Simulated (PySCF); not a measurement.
# Gd(NCS)3: forces at shaken geometries

Aim: move all atoms of relaxed Gd(NCS)3 at random and read energies and forces. It is a constructed species; whether it can be made isn't addressed.

Method: PBE, Gd lcecp-1-SVP with ECP53, N def2-SVP, C def2-SVP, S def2-SVP; scalar-relativistic core potentials, no spin–orbit coupling; program: PySCF 2.14.0.

4 further runs of the same task are left out: 2 for a known fault of the program, 2 that didn't finish.

**1. The starting structure**

10 atoms, charge 0, spin multiplicity 1.

Bond lengths: Gd1–N2 2.215 Å, Gd1–N5 2.215 Å, Gd1–N8 2.215 Å, N2–C3 1.219 Å, C3–S4 1.587 Å, N5–C6 1.219 Å, C6–S7 1.587 Å, N8–C9 1.219 Å, C9–S10 1.587 Å. Angles: N2–Gd1–N5 120.0°, N2–Gd1–N8 120.0°, N5–Gd1–N8 120.0°, Gd1–N2–C3 180.0°, N2–C3–S4 180.0°, Gd1–N5–C6 180.0°, N5–C6–S7 180.0°, Gd1–N8–C9 180.0°, N8–C9–S10 180.0°.

As a file:

```mol
C3GdN3S3
  3D, bonds by distance, orders not assigned

 10  9  0  0  0  0  0  0  0  0999 V2000
    0.0000   -0.0000   -0.0000 Gd  0  0
    2.2153   -0.0000   -0.0000 N   0  0
    3.4347   -0.0000   -0.0000 C   0  0
    5.0222   -0.0000   -0.0000 S   0  0
   -1.1077    1.9185   -0.0000 N   0  0
   -1.7173    2.9745   -0.0000 C   0  0
   -2.5111    4.3494   -0.0000 S   0  0
   -1.1077   -1.9185    0.0000 N   0  0
   -1.7174   -2.9745    0.0000 C   0  0
   -2.5111   -4.3493    0.0000 S   0  0
  1  2  8  0
  1  5  8  0
  1  8  8  0
  2  3  8  0
  3  4  8  0
  5  6  8  0
  6  7  8  0
  8  9  8  0
  9 10  8  0
M  END
```

Formal oxidation states: Gd +3. Each metal's 7 4f electrons lie in its core potential, so multiplicities, spins and levels count the valence alone. An earlier session relaxed this geometry at PBE, Gd lcecp-1-SVP with ECP53, N def2-SVP, C def2-SVP, S def2-SVP (singlet, point group D3h).

Its energy there is -1507.846443 Eh.

**2. Atoms moved at random, σ = 0.03 Å**

run.py (the lines that set the calculation) reads:

```python
mol = gto.M(atom='''
Gd     0.04435    -0.00620    -0.01424
N      2.20060     0.00278    -0.02799
C      3.37942    -0.04076     0.07703
S      4.99228     0.00944     0.05624
N     -1.07420     1.92715    -0.02015
C     -1.69679     2.97911    -0.06451
S     -2.53234     4.35794     0.01490
N     -1.09673    -1.90468     0.00071
C     -1.70927    -2.97589    -0.03145
S     -2.50731    -4.34890     0.00947''',
    basis={'Gd': 'lcecp-1-SVP', 'N': 'def2-SVP', 'C': 'def2-SVP', 'S': 'def2-SVP'},
    ecp={'Gd': 'lcecp-1-SVP'},
    charge=0, spin=0)
mf = dft.RKS(mol, xc='PBE')
mf.grids.atom_grid = (50, 194)  # f atoms: unpruned, at least (60, 302)
mf = mf.density_fit()  # fitting sets: Gd AutoAux, N def2-universal-JKFIT, C def2-universal-JKFIT, S def2-universal-JKFIT
mf.conv_tol = 1e-08; mf.max_cycle = 55
mf.kernel(dm0)  # dm0: the density of the relaxed state
```

On the command line:

```bash
OMP_NUM_THREADS=4 python run.py
```

Standard output:

```text
init E= -1507.81267902945
  HOMO = -0.232079955514663  LUMO = -0.135676512608227  gap/eV = 2.62327
cycle= 1 E= -1507.83428871704  delta_E= -0.0216  |g|= 0.135  |ddm|= 0.429
  HOMO = -0.217169276915435  LUMO = -0.141813291417918  gap/eV = 2.05054
cycle= 2 E= -1507.7716553566  delta_E= 0.0626  |g|= 0.484  |ddm|= 0.609
  HOMO = -0.220208095360432  LUMO = -0.131135885724369  gap/eV = 2.42378
cycle= 3 E= -1507.83909758397  delta_E= -0.0674  |g|= 0.0473  |ddm|= 0.488
  HOMO = -0.223325608133397  LUMO = -0.133060068419529  gap/eV = 2.45625
cycle= 4 E= -1507.83951191976  delta_E= -0.000414  |g|= 0.0321  |ddm|= 0.0856
  HOMO = -0.224254856605567  LUMO = -0.132003143384334  gap/eV = 2.51030
cycle= 5 E= -1507.83979744607  delta_E= -0.000286  |g|= 0.0136  |ddm|= 0.0425
  HOMO = -0.224153133409402  LUMO = -0.132539286679589  gap/eV = 2.49294
cycle= 6 E= -1507.8398471136  delta_E= -4.97e-05  |g|= 0.00475  |ddm|= 0.0155
  HOMO = -0.223903896367578  LUMO = -0.132426140913475  gap/eV = 2.48924
cycle= 7 E= -1507.83985267396  delta_E= -5.56e-06  |g|= 0.00093  |ddm|= 0.00445
  HOMO = -0.223945642761053  LUMO = -0.132363900700803  gap/eV = 2.49207
cycle= 8 E= -1507.83985287909  delta_E= -2.05e-07  |g|= 0.000459  |ddm|= 0.00125
  HOMO = -0.223958320904072  LUMO = -0.13236814662096  gap/eV = 2.49230
cycle= 9 E= -1507.83985292799  delta_E= -4.89e-08  |g|= 0.000161  |ddm|= 0.000569
  HOMO = -0.223953230760879  LUMO = -0.132375482051973  gap/eV = 2.49196
cycle= 10 E= -1507.83985293548  delta_E= -7.49e-09  |g|= 6.7e-05  |ddm|= 0.000236
  HOMO = -0.223952603662915  LUMO = -0.132369714043549  gap/eV = 2.49210
Extra cycle  E= -1507.83985292527  delta_E= 1.02e-08  |g|= 0.000195  |ddm|= 0.000265
converged SCF energy = -1507.83985292527
```

Wall time 6.8 s (4 threads of Arm Neoverse V2, shared host).

It gives: E = -1507.839853 Eh (+0.179 eV from the relaxed state), HOMO -6.09 eV, LUMO -3.60 eV, Mulliken charge on Gd1 +1.18 e, largest force component 4.514 eV/Å. 

```
atom      Fx      Fy  Fz (eV/Å)
 Gd1  -1.203   0.172     -0.011
  N2  -2.503  -0.113      0.078
  C3   4.514   0.278     -0.303
  S4  -0.975  -0.186      0.247
  N5  -0.120   0.309     -0.274
  C6  -0.337   0.450      0.503
  S7   0.570  -0.893     -0.234
  N8  -0.548  -1.106     -0.198
  C9   0.530   0.997      0.309
 S10   0.071   0.092     -0.118
```

**3. Atoms moved at random, σ = 0.15 Å**

run.py (the lines that set the calculation) reads:

```python
mol = gto.M(atom='''
Gd    -0.12851    -0.11872     0.03925
N      2.07742    -0.06835    -0.06956
C      3.72873    -0.18159    -0.02953
S      4.76922    -0.03410     0.17693
N     -1.05671     1.91977     0.04360
C     -1.76150     3.28370     0.07935
S     -2.61605     4.42311    -0.07923
N     -1.00626    -1.87506    -0.14111
C     -1.68500    -3.04258     0.28643
S     -2.32133    -4.30618    -0.30612''',
    basis={'Gd': 'lcecp-1-SVP', 'N': 'def2-SVP', 'C': 'def2-SVP', 'S': 'def2-SVP'},
    ecp={'Gd': 'lcecp-1-SVP'},
    charge=0, spin=0)
mf = dft.RKS(mol, xc='PBE')
mf.grids.atom_grid = (50, 194)  # f atoms: unpruned, at least (60, 302)
mf = mf.density_fit()  # fitting sets: Gd AutoAux, N def2-universal-JKFIT, C def2-universal-JKFIT, S def2-universal-JKFIT
mf.conv_tol = 1e-08; mf.max_cycle = 55
mf.kernel(dm0)  # dm0: the density of the relaxed state
```

On the command line:

```bash
OMP_NUM_THREADS=4 python run.py
```

Standard output:

```text
init E= -1506.99149527449
  HOMO = -0.448931878035746  LUMO = -0.388988964108172  gap/eV = 1.63113
cycle= 1 E= -1504.72735097837  delta_E= 2.26  |g|=  2.6  |ddm|= 3.53
  HOMO = 0.114685557188422  LUMO = 0.129466216963447  gap/eV = 0.40220
cycle= 2 E= -1473.80100148237  delta_E= 30.9  |g|= 8.38  |ddm|= 70.7
  HOMO = -0.0743086293271464  LUMO = -0.0470085795680934  gap/eV = 0.74287
cycle= 3 E= -1502.28087304747  delta_E= -28.5  |g|= 3.62  |ddm|= 70.4
cycle= 4 E= -1499.27430796719  delta_E= 3.01  |g|= 3.93  |ddm|= 6.19
  HOMO = -0.119846692369932  LUMO = -0.117347829477178  gap/eV = 0.06800
cycle= 5 E= -1502.44867547551  delta_E= -3.17  |g|= 2.45  |ddm|= 6.25
  HOMO = -0.162695248148061  LUMO = -0.147563518226471  gap/eV = 0.41176
cycle= 6 E= -1506.43792891154  delta_E= -3.99  |g|= 1.29  |ddm|= 4.71
  HOMO = -0.153148646911813  LUMO = -0.145124790753133  gap/eV = 0.21834
cycle= 7 E= -1506.10438857472  delta_E= 0.334  |g|= 1.46  |ddm|= 1.99
  HOMO = -0.176110123947927  LUMO = -0.0987163859410421  gap/eV = 2.10599
cycle= 8 E= -1506.63748355766  delta_E= -0.533  |g|= 0.951  |ddm|= 2.26
  HOMO = -0.15573134975034  LUMO = -0.106348306059681  gap/eV = 1.34378
cycle= 9 E= -1506.76700294265  delta_E= -0.13  |g|= 0.666  |ddm|= 1.24
  HOMO = -0.162745236098885  LUMO = -0.132019217838007  gap/eV = 0.83610
cycle= 10 E= -1506.81296121038  delta_E= -0.046  |g|= 0.483  |ddm|= 1.05
  HOMO = -0.158784362003772  LUMO = -0.136885016668572  gap/eV = 0.59591
cycle= 11 E= -1506.8737220649  delta_E= -0.0608  |g|= 0.25  |ddm|= 0.711
  HOMO = -0.170005532587639  LUMO = -0.117212072863691  gap/eV = 1.43658
cycle= 12 E= -1506.88139534741  delta_E= -0.00767  |g|= 0.161  |ddm|= 0.381
  HOMO = -0.168815090559952  LUMO = -0.126856913898067  gap/eV = 1.14174
cycle= 13 E= -1506.88852344171  delta_E= -0.00713  |g|= 0.0731  |ddm|= 0.211
  HOMO = -0.166843621297572  LUMO = -0.130744324807424  gap/eV = 0.98231
cycle= 14 E= -1506.89001337433  delta_E= -0.00149  |g|= 0.0291  |ddm|= 0.117
  HOMO = -0.167077504690545  LUMO = -0.130008468565553  gap/eV = 1.00870
cycle= 15 E= -1506.89026020519  delta_E= -0.000247  |g|= 0.0149  |ddm|= 0.0493
  HOMO = -0.166836206120831  LUMO = -0.130920109677621  gap/eV = 0.97733
cycle= 16 E= -1506.89031095889  delta_E= -5.08e-05  |g|= 0.0047  |ddm|= 0.0188
  HOMO = -0.166954302590997  LUMO = -0.130564884602936  gap/eV = 0.99021
cycle= 17 E= -1506.89031733093  delta_E= -6.37e-06  |g|= 0.00238  |ddm|= 0.0097
  HOMO = -0.166912911622575  LUMO = -0.130497375210926  gap/eV = 0.99092
cycle= 18 E= -1506.8903190499  delta_E= -1.72e-06  |g|= 0.000546  |ddm|= 0.00295
  HOMO = -0.16694379206718  LUMO = -0.130540661281056  gap/eV = 0.99058
cycle= 19 E= -1506.89031913967  delta_E= -8.98e-08  |g|= 0.000228  |ddm|= 0.000861
  HOMO = -0.166951240888593  LUMO = -0.130536494247256  gap/eV = 0.99090
cycle= 20 E= -1506.89031913474  delta_E= 4.93e-09  |g|= 0.000271  |ddm|= 0.000358
  HOMO = -0.166941963584594  LUMO = -0.130542507041138  gap/eV = 0.99048
cycle= 21 E= -1506.89031915231  delta_E= -1.76e-08  |g|= 6.29e-05  |ddm|= 0.000279
  HOMO = -0.166940939718706  LUMO = -0.130541683311598  gap/eV = 0.99047
cycle= 22 E= -1506.89031915276  delta_E= -4.47e-10  |g|= 4.86e-05  |ddm|= 0.000105
  HOMO = -0.166936876139547  LUMO = -0.130542166128595  gap/eV = 0.99035
Extra cycle  E= -1506.89031914351  delta_E= 9.25e-09  |g|= 0.000192  |ddm|= 0.000236
converged SCF energy = -1506.89031914351
```

It took 11 s on 4 threads of Arm Neoverse V2, shared host.

Result: E = -1506.890319 Eh (+26.017 eV from the relaxed state), HOMO -4.54 eV, LUMO -3.55 eV, Mulliken charge on Gd1 +0.79 e, largest force component 111.857 eV/Å. The gap is small, and the closed shell wasn't tested for a lower spin-broken solution.

```
atom        Fx       Fy  Fz (eV/Å)
 Gd1     3.831    5.320      0.186
  N2     7.282   -1.020     -0.048
  C3  -111.857  -13.085    -19.748
  S4   103.560   14.003     19.906
  N5    -4.477    8.811      0.536
  C6     9.951  -17.277      0.329
  S7    -5.656    8.176     -0.823
  N8    -6.032  -10.455      3.850
  C9     5.061    8.538     -4.590
 S10    -1.662   -3.010      0.402
```

**4. Atoms moved at random, σ = 0.15 Å**

run.py (the lines that set the calculation) reads:

```python
mol = gto.M(atom='''
Gd    -0.11654    -0.31303     0.09311
N      2.53059     0.14610     0.01718
C      3.62413    -0.23062     0.06403
S      5.14295     0.27361    -0.15001
N     -1.34287     2.18030     0.03310
C     -1.61758     3.02025    -0.01259
S     -2.63463     4.14469    -0.26505
N     -1.08380    -1.84660     0.17573
C     -1.75314    -2.96325     0.04485
S     -2.74911    -4.41145    -0.00034''',
    basis={'Gd': 'lcecp-1-SVP', 'N': 'def2-SVP', 'C': 'def2-SVP', 'S': 'def2-SVP'},
    ecp={'Gd': 'lcecp-1-SVP'},
    charge=0, spin=0)
mf = dft.RKS(mol, xc='PBE')
mf.grids.atom_grid = (50, 194)  # f atoms: unpruned, at least (60, 302)
mf = mf.density_fit()  # fitting sets: Gd AutoAux, N def2-universal-JKFIT, C def2-universal-JKFIT, S def2-universal-JKFIT
mf.conv_tol = 1e-08; mf.max_cycle = 55
mf.kernel(dm0)  # dm0: the density of the relaxed state
```

On the command line:

```bash
OMP_NUM_THREADS=4 python run.py
```

Standard output:

```text
init E= -1507.13474180159
  HOMO = -0.264566292138149  LUMO = -0.263412367613204  gap/eV = 0.03140
cycle= 1 E= -1504.104833376  delta_E= 3.03  |g|= 1.99  |ddm|= 3.98
  HOMO = -0.116190505193946  LUMO = -0.111317638924084  gap/eV = 0.13260
cycle= 2 E= -1359.04897745289  delta_E=  145  |g|= 11.4  |ddm|= 60.8
cycle= 3 E= -1469.03775056058  delta_E= -110  |g|= 6.48  |ddm|= 48.2
  HOMO = -0.10101422415152  LUMO = -0.0940437513636428  gap/eV = 0.18968
cycle= 4 E= -1499.67800504089  delta_E= -30.6  |g|= 3.14  |ddm|= 41.1
  HOMO = -0.0438432291768493  LUMO = -0.0391665440108807  gap/eV = 0.12726
cycle= 5 E= -1488.04168702233  delta_E= 11.6  |g|= 4.88  |ddm|= 18.1
  HOMO = -0.129252144059311  LUMO = -0.0631841426854762  gap/eV = 1.79780
cycle= 6 E= -1506.82177672866  delta_E= -18.8  |g|= 1.08  |ddm|= 14.1
  HOMO = -0.133268350532131  LUMO = -0.132026090468964  gap/eV = 0.03380
cycle= 7 E= -1505.14892971734  delta_E= 1.67  |g|= 1.85  |ddm|= 3.45
  HOMO = -0.186111925409894  LUMO = -0.082830762785228  gap/eV = 2.81042
cycle= 8 E= -1506.96903312365  delta_E= -1.82  |g|= 0.831  |ddm|= 3.16
  HOMO = -0.175866697642265  LUMO = -0.13025334946685  gap/eV = 1.24120
cycle= 9 E= -1507.13655630615  delta_E= -0.168  |g|= 0.476  |ddm|= 1.29
  HOMO = -0.169767341701262  LUMO = -0.166057402083525  gap/eV = 0.10095
cycle= 10 E= -1506.79388910659  delta_E= 0.343  |g|= 0.975  |ddm|=  2.4
  HOMO = -0.176623576506049  LUMO = -0.153853100248671  gap/eV = 0.61962
cycle= 11 E= -1507.20544141566  delta_E= -0.412  |g|= 0.272  |ddm|= 2.25
...
cycle= 22 E= -1507.23561016956  delta_E= 5.86e-05  |g|= 0.0234  |ddm|= 0.044
  HOMO = -0.168569320186992  LUMO = -0.163425765036124  gap/eV = 0.13996
cycle= 23 E= -1507.23572444468  delta_E= -0.000114  |g|= 0.0111  |ddm|= 0.0237
  HOMO = -0.168331769367705  LUMO = -0.163472878875392  gap/eV = 0.13222
cycle= 24 E= -1507.23579906291  delta_E= -7.46e-05  |g|= 0.0043  |ddm|= 0.0245
  HOMO = -0.168360596501168  LUMO = -0.163580251186765  gap/eV = 0.13008
cycle= 25 E= -1507.23580922016  delta_E= -1.02e-05  |g|= 0.00223  |ddm|= 0.00907
  HOMO = -0.168249017027077  LUMO = -0.163628527290279  gap/eV = 0.12573
cycle= 26 E= -1507.23581178154  delta_E= -2.56e-06  |g|= 0.00126  |ddm|= 0.0147
  HOMO = -0.168298485849036  LUMO = -0.163616533039309  gap/eV = 0.12740
cycle= 27 E= -1507.23581304071  delta_E= -1.26e-06  |g|= 0.00025  |ddm|= 0.0057
  HOMO = -0.168289813209059  LUMO = -0.163605824813918  gap/eV = 0.12746
cycle= 28 E= -1507.23581304431  delta_E= -3.6e-09  |g|= 0.000196  |ddm|= 0.000908
  HOMO = -0.168282949369688  LUMO = -0.163611838774425  gap/eV = 0.12711
cycle= 29 E= -1507.23581305223  delta_E= -7.92e-09  |g|= 0.000141  |ddm|= 0.00117
  HOMO = -0.168286854042175  LUMO = -0.163610185127451  gap/eV = 0.12726
cycle= 30 E= -1507.23581306711  delta_E= -1.49e-08  |g|= 1.39e-05  |ddm|= 0.000439
  HOMO = -0.168287207643522  LUMO = -0.163610305062576  gap/eV = 0.12727
cycle= 31 E= -1507.23581306717  delta_E= -6.73e-11  |g|= 1.03e-05  |ddm|= 2.71e-05
  HOMO = -0.168292125921602  LUMO = -0.163607571085714  gap/eV = 0.12747
Extra cycle  E= -1507.23581304465  delta_E= 2.25e-08  |g|= 0.000176  |ddm|= 0.000664
converged SCF energy = -1507.23581304465
```

Wall time 14 s (4 threads of Arm Neoverse V2, shared host).

Read off: E = -1507.235813 Eh (+16.616 eV from the relaxed state), HOMO -4.58 eV, LUMO -4.45 eV, Mulliken charge on Gd1 +1.01 e, largest force component 88.771 eV/Å. The gap is small, and the closed shell wasn't tested for a lower spin-broken solution.

```
atom       Fx       Fy  Fz (eV/Å)
 Gd1    6.810   11.168     -0.508
  N2   -9.332   -0.432      0.415
  C3    5.826    1.104     -0.622
  S4    1.567   -1.228      0.271
  N5   31.858  -88.771      5.518
  C6  -27.747   80.993     -4.715
  S7   -3.416    6.009     -0.762
  N8   -7.575  -12.326     -0.212
  C9   -1.303   -1.195      0.554
 S10    3.314    4.679      0.061
```

**5. Results**

| σ (Å) | energy rise (eV) | harmonic estimate −½ F·u (eV) | largest force component (eV/Å) |
| --- | --- | --- | --- |
| 0.03 | 0.179 | 0.174 | 4.51 |
| 0.15 | 26.017 | 31.863 | 111.86 |
| 0.15 | 16.616 | 19.500 | 88.77 |

Every displacement raises the energy. For a harmonic well the rise equals −½ F·u; the two differ by at most 22 % here (a move with σ = 0.15 Å), from anharmonicity, the grid and the small forces left at the relaxed point. These are double-zeta-type bases without diffuse functions. Spin–orbit coupling is left out.
